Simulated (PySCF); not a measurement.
# C3H6AlBrO: core binding energies at several levels of theory, part 3 of 4

PySCF 2.14.0. Atoms count from 0.

**6. Core holes by ΔSCF: HF, X2C**

What the job is given:

```
{"job": {"kind": "xps", "xc": "HF"}, "charge": 0, "multiplicity": 1}
C     -2.366474     0.332642     0.097915
O     -1.321698    -0.421089     0.663674
C     -0.074228    -0.092153     0.320683
C      1.007411    -0.789116     0.726816
Al     2.791299    -0.290728     0.273185
Br     3.080361     1.580755    -0.982020
H     -3.300554    -0.021569     0.551709
H     -2.424737     0.185846    -0.994176
H     -2.253875     1.409441     0.311271
H      0.011428     0.799524    -0.320893
H      0.792856    -1.665380     1.353148
H      4.100503    -1.057983     0.709922
```

Level: delta-SCF UKS HF, pcX-2 on the ionised atom, pcseg-1 elsewhere, spin-free X2C.

Output:

```text
ground state, core basis on atom 0 (C), 162 functions
  cycle   1  E = -3031.15894659  |g| = 5.52e-01
  cycle   2  E = -3031.23983826  |g| = 2.43e-01
  cycle   3  E = -3031.25318334  |g| = 6.67e-02
  cycle   4  E = -3031.25453310  |g| = 1.77e-02
  cycle   5  E = -3031.25463030  |g| = 4.28e-03
  cycle   6  E = -3031.25463856  |g| = 1.50e-03
  cycle   7  E = -3031.25463998  |g| = 7.24e-04
  cycle   8  E = -3031.25464031  |g| = 1.87e-04
  E(ground) = -3031.25464031 Eh
hole in C 1s of atom 0
  cycle   1  E = -3019.95007435  |g| = 1.48e+00
  cycle   2  E = -3020.30797397  |g| = 7.52e-01
  cycle   3  E = -3020.48781854  |g| = 1.20e-01
  cycle   4  E = -3020.49383990  |g| = 3.49e-02
  cycle   5  E = -3020.49469630  |g| = 1.91e-02
  cycle   6  E = -3020.49532608  |g| = 1.14e-02
  cycle   7  E = -3020.49565009  |g| = 5.67e-03
  cycle   8  E = -3020.49574772  |g| = 3.06e-03
  cycle   9  E = -3020.49586704  |g| = 4.48e-03
  cycle  10  E = -3020.49574804  |g| = 1.49e-03
  cycle  11  E = -3020.49574787  |g| = 6.96e-04
  cycle  12  E = -3020.49574834  |g| = 3.31e-04
  E(ion) = -3020.49574834 Eh   <S^2> = 0.7958   hole on atom = 1.000   binding energy = 292.764 eV
ground state, core basis on atom 1 (O), 162 functions
  cycle   1  E = -3031.28753814  |g| = 3.71e-02
  cycle   2  E = -3031.28765381  |g| = 8.10e-03
  cycle   3  E = -3031.28766327  |g| = 4.84e-03
  cycle   4  E = -3031.28766749  |g| = 4.25e-04
  E(ground) = -3031.28766749 Eh
hole in O 1s of atom 1
  cycle   1  E = -3010.67303492  |g| = 2.21e+00
  cycle   2  E = -3011.17599171  |g| = 1.20e+00
  cycle   3  E = -3011.49621419  |g| = 1.23e-01
  cycle   4  E = -3011.50163538  |g| = 3.70e-02
  cycle   5  E = -3011.50238801  |g| = 1.53e-02
  cycle   6  E = -3011.50270232  |g| = 6.90e-03
  cycle   7  E = -3011.50276366  |g| = 2.46e-03
  cycle   8  E = -3011.50277695  |g| = 1.62e-03
  cycle   9  E = -3011.50278702  |g| = 1.55e-03
  cycle  10  E = -3011.50279384  |g| = 1.56e-03
[... 30 cycles left out ...]
  cycle  41  E = -3011.50251825  |g| = 7.72e-04
  cycle  42  E = -3011.50252363  |g| = 7.44e-04
  cycle  43  E = -3011.50259931  |g| = 8.76e-04
  cycle  44  E = -3011.50251725  |g| = 8.20e-04
  cycle  45  E = -3011.50252166  |g| = 7.98e-04
  cycle  46  E = -3011.50252113  |g| = 7.82e-04
  cycle  47  E = -3011.50251502  |g| = 8.51e-04
  cycle  48  E = -3011.50250977  |g| = 8.91e-04
  cycle  49  E = -3011.50251000  |g| = 8.89e-04
  cycle  50  E = -3011.50251319  |g| = 8.64e-04
hole again with damping 0.5
  cycle   1  E = -3010.67303492  |g| = 2.21e+00
  cycle   2  E = -3011.17599171  |g| = 1.20e+00
  cycle   3  E = -3011.48789533  |g| = 2.31e-01
  cycle   4  E = -3011.50040400  |g| = 6.12e-02
  cycle   5  E = -3011.50159640  |g| = 3.22e-02
  cycle   6  E = -3011.50237751  |g| = 1.62e-02
  cycle   7  E = -3011.50266702  |g| = 7.89e-03
  cycle   8  E = -3011.50276490  |g| = 2.48e-03
  cycle   9  E = -3011.50277728  |g| = 1.78e-03
  cycle  10  E = -3011.50278508  |g| = 1.55e-03
[... 60 cycles left out ...]
  cycle  71  E = -3011.50253758  |g| = 7.28e-04
  cycle  72  E = -3011.50254485  |g| = 7.05e-04
  cycle  73  E = -3011.50254883  |g| = 7.10e-04
  cycle  74  E = -3011.50253970  |g| = 7.42e-04
  cycle  75  E = -3011.50254832  |g| = 7.35e-04
  cycle  76  E = -3011.50251766  |g| = 8.48e-04
  cycle  77  E = -3011.50252070  |g| = 8.21e-04
  cycle  78  E = -3011.50250996  |g| = 9.04e-04
  cycle  79  E = -3011.50251307  |g| = 8.74e-04
  cycle  80  E = -3011.50265667  |g| = 1.36e-03
hole again, all orbitals by overlap
  cycle   1  E = -3010.67303492  |g| = 2.21e+00
  cycle   2  E = -3011.17599171  |g| = 1.20e+00
  cycle   3  E = -3011.48789533  |g| = 2.31e-01
  cycle   4  E = -3011.50040400  |g| = 6.12e-02
  cycle   5  E = -3011.50159640  |g| = 3.22e-02
  cycle   6  E = -3011.50237751  |g| = 1.62e-02
  cycle   7  E = -3011.50266702  |g| = 7.89e-03
  cycle   8  E = -3011.50276490  |g| = 2.48e-03
  cycle   9  E = -3011.50277728  |g| = 1.78e-03
  cycle  10  E = -3011.50278508  |g| = 1.55e-03
[... 60 cycles left out ...]
  cycle  71  E = -3011.50253758  |g| = 7.28e-04
  cycle  72  E = -3011.50254485  |g| = 7.05e-04
  cycle  73  E = -3011.50254883  |g| = 7.10e-04
  cycle  74  E = -3011.50253970  |g| = 7.42e-04
  cycle  75  E = -3011.50254832  |g| = 7.35e-04
  cycle  76  E = -3011.50251766  |g| = 8.48e-04
  cycle  77  E = -3011.50252070  |g| = 8.21e-04
  cycle  78  E = -3011.50250996  |g| = 9.04e-04
  cycle  79  E = -3011.50251307  |g| = 8.74e-04
  cycle  80  E = -3011.50265667  |g| = 1.36e-03
  E(ion) = -3011.50265667 Eh   <S^2> = 0.8052   hole on atom = 1.000   binding energy = 538.378 eV
ground state, core basis on atom 2 (C), 162 functions
  cycle   1  E = -3031.25797646  |g| = 4.50e-02
  cycle   2  E = -3031.25819140  |g| = 2.52e-02
  cycle   3  E = -3031.25830177  |g| = 3.74e-03
  cycle   4  E = -3031.25830507  |g| = 7.32e-04
  cycle   5  E = -3031.25830527  |g| = 3.31e-04
  E(ground) = -3031.25830527 Eh
hole in C 1s of atom 2
  cycle   1  E = -3019.93267488  |g| = 1.49e+00
  cycle   2  E = -3020.19763146  |g| = 9.63e-01
  cycle   3  E = -3020.50073327  |g| = 1.50e-01
  cycle   4  E = -3020.51264871  |g| = 4.68e-02
  cycle   5  E = -3020.51480377  |g| = 2.84e-02
  cycle   6  E = -3020.51713997  |g| = 2.42e-02
  cycle   7  E = -3020.51930727  |g| = 2.24e-02
  cycle   8  E = -3020.52151880  |g| = 2.12e-02
  cycle   9  E = -3020.52726593  |g| = 1.16e-02
  cycle  10  E = -3020.52887890  |g| = 2.48e-02
[... 4 cycles left out ...]
  cycle  15  E = -3020.52805373  |g| = 2.97e-02
  cycle  16  E = -3020.52806633  |g| = 3.10e-02
  cycle  17  E = -3020.52803939  |g| = 2.96e-02
  cycle  18  E = -3020.52788396  |g| = 2.09e-02
  cycle  19  E = -3020.52787756  |g| = 1.74e-02
  cycle  20  E = -3020.52787383  |g| = 1.30e-02
  cycle  21  E = -3020.52788756  |g| = 4.89e-03
  cycle  22  E = -3020.52788815  |g| = 1.08e-03
  cycle  23  E = -3020.52788835  |g| = 5.28e-04
  cycle  24  E = -3020.52788788  |g| = 7.78e-05
  E(ion) = -3020.52788788 Eh   <S^2> = 1.2220   hole on atom = 1.000   binding energy = 291.990 eV
ground state, core basis on atom 3 (C), 162 functions
  cycle   1  E = -3031.25682631  |g| = 2.83e-02
  cycle   2  E = -3031.25692474  |g| = 7.42e-03
  cycle   3  E = -3031.25693512  |g| = 3.87e-03
  cycle   4  E = -3031.25693874  |g| = 4.79e-04
  E(ground) = -3031.25693874 Eh
hole in C 1s of atom 3
  cycle   1  E = -3020.05054674  |g| = 1.50e+00
  cycle   2  E = -3020.37065658  |g| = 8.79e-01
  cycle   3  E = -3020.62911270  |g| = 1.29e-01
  cycle   4  E = -3020.63639519  |g| = 4.26e-02
  cycle   5  E = -3020.63746480  |g| = 1.93e-02
  cycle   6  E = -3020.63817069  |g| = 1.21e-02
  cycle   7  E = -3020.63856875  |g| = 7.07e-03
  cycle   8  E = -3020.63878578  |g| = 4.24e-03
  cycle   9  E = -3020.63887268  |g| = 1.86e-03
  cycle  10  E = -3020.63889051  |g| = 7.92e-04
  cycle  11  E = -3020.63889301  |g| = 3.21e-04
  E(ion) = -3020.63889301 Eh   <S^2> = 0.8209   hole on atom = 1.000   binding energy = 288.932 eV
ground state, core basis on atom 4 (Al), 173 functions
  cycle   1  E = -3031.30029916  |g| = 6.38e-02
  cycle   2  E = -3031.30050410  |g| = 7.60e-03
  cycle   3  E = -3031.30051634  |g| = 3.32e-03
  cycle   4  E = -3031.30051934  |g| = 7.17e-04
  cycle   5  E = -3031.30051956  |g| = 2.72e-04
  E(ground) = -3031.30051956 Eh
hole in Al 1s of atom 4
  cycle   1  E = -2972.68635508  |g| = 3.96e+00
  cycle   2  E = -2973.56202803  |g| = 9.95e-01
  cycle   3  E = -2973.67544495  |g| = 1.26e-01
  cycle   4  E = -2973.68238328  |g| = 4.82e-02
  cycle   5  E = -2973.68367588  |g| = 8.57e-03
  cycle   6  E = -2973.68376319  |g| = 4.90e-03
  cycle   7  E = -2973.68379262  |g| = 1.84e-03
  cycle   8  E = -2973.68380251  |g| = 9.72e-04
  cycle   9  E = -2973.68380539  |g| = 6.43e-04
  cycle  10  E = -2973.68380790  |g| = 4.03e-04
  E(ion) = -2973.68380790 Eh   <S^2> = 0.7552   hole on atom = 1.000   binding energy = 1567.831 eV
hole in Al 2p of atom 4
  cycle   1  E = -3028.08184400  |g| = 1.07e+00
  cycle   2  E = -3028.31750055  |g| = 3.86e-01
  cycle   3  E = -3028.35476607  |g| = 5.94e-02
  cycle   4  E = -3028.35669388  |g| = 2.46e-02
  cycle   5  E = -3028.35711274  |g| = 7.71e-03
  cycle   6  E = -3028.35720207  |g| = 4.61e-03
  cycle   7  E = -3028.35723940  |g| = 1.83e-03
  cycle   8  E = -3028.35724832  |g| = 9.55e-04
  cycle   9  E = -3028.35725085  |g| = 5.28e-04
  cycle  10  E = -3028.35725217  |g| = 2.46e-04
  E(ion) = -3028.35725217 Eh   <S^2> = 0.7588   hole on atom = 1.003   binding energy = 80.090 eV
  2p3/2 = 79.997 eV   2p1/2 = 80.402 eV
```

It took 2.5 min on 1 thread of Arm Neoverse V1, shared host; peak memory 0.68 GiB.

**What went wrong.** The run did not converge. Numbers from the part that failed are no properties of the molecule.

**7. X-ray photoelectron lines: SCAN, X2C**

The job, as its differences from that of step 6:

```diff
@@ -1,2 +1,2 @@
-{"job": {"kind": "xps", "xc": "HF"}, "charge": 0, "multiplicity": 1}
+{"job": {"kind": "xps", "basis": "pcX-1"}, "charge": 0, "multiplicity": 1}
 C     -2.366474     0.332642     0.097915
```

Level: delta-SCF UKS SCAN, pcX-1 on the ionised atom, pcseg-1 elsewhere, spin-free X2C.

Output:

```text
ground state, core basis on atom 0 (C), 141 functions
  cycle   1  E = -3034.50495094  |g| = 6.10e-01
  cycle   2  E = -3034.36934215  |g| = 9.37e-01
  cycle   3  E = -3034.59154384  |g| = 1.58e-01
  cycle   4  E = -3034.59550488  |g| = 8.46e-02
  cycle   5  E = -3034.59708666  |g| = 2.84e-02
  cycle   6  E = -3034.59731604  |g| = 8.50e-03
  cycle   7  E = -3034.59733742  |g| = 1.82e-03
  cycle   8  E = -3034.59733776  |g| = 8.61e-04
  cycle   9  E = -3034.59734246  |g| = 2.17e-04
  E(ground) = -3034.78547611 Eh
hole in C 1s of atom 0
  cycle   1  E = -3023.28740590  |g| = 1.49e+00
  cycle   2  E = -3018.50963144  |g| = 2.79e+00
  cycle   3  E = -3022.88549874  |g| = 1.27e+00
  cycle   4  E = -3023.68829425  |g| = 5.94e-01
  cycle   5  E = -3023.81807677  |g| = 2.06e-01
  cycle   6  E = -3023.83223233  |g| = 9.49e-02
  cycle   7  E = -3023.83726695  |g| = 3.60e-02
  cycle   8  E = -3023.83796209  |g| = 9.78e-03
  cycle   9  E = -3023.83803140  |g| = 4.13e-03
  cycle  10  E = -3023.83804576  |g| = 1.90e-03
  cycle  11  E = -3023.83805007  |g| = 9.67e-04
  cycle  12  E = -3023.83804996  |g| = 4.82e-04
  E(ion) = -3024.02529077 Eh   <S^2> = 0.7727   hole on atom = 1.000   binding energy = 292.800 eV
ground state, core basis on atom 1 (O), 141 functions
  cycle   1  E = -3034.59881279  |g| = 4.06e-02
  cycle   2  E = -3034.59859371  |g| = 4.53e-02
  cycle   3  E = -3034.59912043  |g| = 8.07e-03
  cycle   4  E = -3034.59911553  |g| = 9.80e-03
  cycle   5  E = -3034.59914201  |g| = 7.77e-04
  cycle   6  E = -3034.59914409  |g| = 2.36e-04
  E(ground) = -3034.78545677 Eh
hole in O 1s of atom 1
  cycle   1  E = -3013.95228898  |g| = 2.22e+00
  cycle   2  E = -3010.27855829  |g| = 3.04e+00
  cycle   3  E = -3013.95750327  |g| = 1.10e+00
  cycle   4  E = -3014.63852110  |g| = 5.10e-01
  cycle   5  E = -3014.70200347  |g| = 3.72e-01
  cycle   6  E = -3014.77832043  |g| = 7.69e-02
  cycle   7  E = -3014.78101319  |g| = 1.51e-02
  cycle   8  E = -3014.78112102  |g| = 5.14e-03
  cycle   9  E = -3014.78113798  |g| = 2.23e-03
  cycle  10  E = -3014.78114007  |g| = 9.81e-04
  cycle  11  E = -3014.78114577  |g| = 7.81e-04
  cycle  12  E = -3014.78114873  |g| = 5.91e-04
  cycle  13  E = -3014.78115097  |g| = 3.60e-04
  E(ion) = -3014.96799964 Eh   <S^2> = 0.7627   hole on atom = 1.000   binding energy = 539.260 eV
ground state, core basis on atom 2 (C), 141 functions
  cycle   1  E = -3034.59746412  |g| = 3.43e-02
  cycle   2  E = -3034.59671882  |g| = 6.21e-02
  cycle   3  E = -3034.59764033  |g| = 1.21e-02
  cycle   4  E = -3034.59767460  |g| = 6.17e-03
  cycle   5  E = -3034.59768542  |g| = 9.31e-04
  cycle   6  E = -3034.59768561  |g| = 3.19e-04
  E(ground) = -3034.78640221 Eh
hole in C 1s of atom 2
  cycle   1  E = -3023.27759931  |g| = 1.51e+00
  cycle   2  E = -3018.70787496  |g| = 2.96e+00
  cycle   3  E = -3023.32404942  |g| = 9.22e-01
  cycle   4  E = -3023.70328720  |g| = 6.21e-01
  cycle   5  E = -3023.74463936  |g| = 4.37e-01
  cycle   6  E = -3023.83384727  |g| = 1.93e-01
  cycle   7  E = -3023.85539157  |g| = 5.64e-02
  cycle   8  E = -3023.85725748  |g| = 1.49e-02
  cycle   9  E = -3023.85750882  |g| = 8.17e-03
  cycle  10  E = -3023.85770175  |g| = 5.35e-03
  cycle  11  E = -3023.85784248  |g| = 3.70e-03
  cycle  12  E = -3023.85788765  |g| = 2.04e-03
  cycle  13  E = -3023.85789432  |g| = 7.41e-04
  cycle  14  E = -3023.85789604  |g| = 3.82e-04
  E(ion) = -3024.04484720 Eh   <S^2> = 0.8624   hole on atom = 1.000   binding energy = 292.293 eV
ground state, core basis on atom 3 (C), 141 functions
  cycle   1  E = -3034.59751274  |g| = 5.60e-02
  cycle   2  E = -3034.59473888  |g| = 1.13e-01
  cycle   3  E = -3034.59818996  |g| = 1.56e-02
  cycle   4  E = -3034.59823836  |g| = 6.79e-03
  cycle   5  E = -3034.59824645  |g| = 1.41e-03
  cycle   6  E = -3034.59825156  |g| = 3.74e-04
  E(ground) = -3034.78716314 Eh
hole in C 1s of atom 3
  cycle   1  E = -3023.37808702  |g| = 1.51e+00
  cycle   2  E = -3022.34695012  |g| = 1.99e+00
  cycle   3  E = -3023.79039746  |g| = 6.34e-01
  cycle   4  E = -3023.88162238  |g| = 4.66e-01
  cycle   5  E = -3023.96473895  |g| = 9.92e-02
  cycle   6  E = -3023.96828953  |g| = 3.51e-02
  cycle   7  E = -3023.96906952  |g| = 7.28e-03
  cycle   8  E = -3023.96910166  |g| = 4.16e-03
  cycle   9  E = -3023.96911707  |g| = 1.55e-03
  cycle  10  E = -3023.96912125  |g| = 7.54e-04
  cycle  11  E = -3023.96912077  |g| = 3.56e-04
  E(ion) = -3024.15681076 Eh   <S^2> = 0.7791   hole on atom = 1.000   binding energy = 289.267 eV
ground state, core basis on atom 4 (Al), 153 functions
  cycle   1  E = -3034.67487265  |g| = 1.58e-01
  cycle   2  E = -3034.67357305  |g| = 8.59e-02
  cycle   3  E = -3034.67207621  |g| = 1.09e-01
  cycle   4  E = -3034.67533749  |g| = 1.87e-02
  cycle   5  E = -3034.67539387  |g| = 6.75e-03
  cycle   6  E = -3034.67540604  |g| = 6.39e-04
  cycle   7  E = -3034.67540753  |g| = 2.29e-04
  E(ground) = -3034.82582803 Eh
hole in Al 1s of atom 4
  cycle   1  E = -2976.07263863  |g| = 3.97e+00
  cycle   2  E = -2975.36101613  |g| = 2.30e+00
  cycle   3  E = -2975.73511816  |g| = 1.49e+00
  cycle   4  E = -2976.96663723  |g| = 4.84e-01
  cycle   5  E = -2976.99146807  |g| = 3.72e-01
  cycle   6  E = -2977.07814980  |g| = 1.08e-01
  cycle   7  E = -2977.08448617  |g| = 4.33e-02
  cycle   8  E = -2977.08564528  |g| = 8.58e-03
  cycle   9  E = -2977.08569223  |g| = 4.14e-03
  cycle  10  E = -2977.08570609  |g| = 2.23e-03
  cycle  11  E = -2977.08570773  |g| = 5.21e-04
  cycle  12  E = -2977.08570749  |g| = 1.79e-04
  E(ion) = -2977.23838956 Eh   <S^2> = 0.7529   hole on atom = 1.000   binding energy = 1567.034 eV
hole in Al 2p of atom 4
  cycle   1  E = -3031.40740110  |g| = 1.07e+00
  cycle   2  E = -3030.62036940  |g| = 1.37e+00
  cycle   3  E = -3031.38537012  |g| = 7.36e-01
  cycle   4  E = -3031.68082370  |g| = 1.61e-01
  cycle   5  E = -3031.67992102  |g| = 1.61e-01
  cycle   6  E = -3031.69555583  |g| = 4.89e-02
  cycle   7  E = -3031.69691420  |g| = 1.71e-02
  cycle   8  E = -3031.69710972  |g| = 6.29e-03
  cycle   9  E = -3031.69714141  |g| = 1.43e-03
  cycle  10  E = -3031.69714173  |g| = 6.58e-04
  cycle  11  E = -3031.69714329  |g| = 2.71e-04
  E(ion) = -3031.85216435 Eh   <S^2> = 0.7603   hole on atom = 1.003   binding energy = 80.918 eV
  2p3/2 = 80.497 eV   2p1/2 = 81.037 eV
```

Wall time 39 s (1 thread of Arm Neoverse V1, shared host); peak memory 0.49 GiB.

The holes in one table. −ε is the ground-state orbital energy:

```csv
hole,stands for,environment,ΔSCF (eV; 2p as the shell's mean),−ε (eV),⟨S²⟩
C1s on C0,C0,methyl carbon bonded to O,292.80,275.4,0.773
O1s on O1,O1,ether oxygen,539.26,517.8,0.763
C1s on C2,C2,alkene carbon bearing oxygen,292.29 (doubtful),275.7,0.862
C1s on C3,C3,β carbon of an enol-ether or enamine type C=C,289.27,272.9,0.779
Al1s on Al4,Al4,"aluminium bonded to C, Br, H",1567.03,1518.6,0.753
Al2p on Al4,Al4,"aluminium bonded to C, Br, H",80.68,71.2,0.760
```

Doubtful: the ion did not converge, its hole moved, or its ⟨S²⟩ is well above 0.75.

With the spin-orbit splitting: Al4 2p3/2 80.50, 2p1/2 81.04 eV. The table gives each 2p level as the mean over the whole 2p shell (two parts 2p3/2, one part 2p1/2), which differs a little from the single hole in the log.

(Part 3 of 4 ends here.)
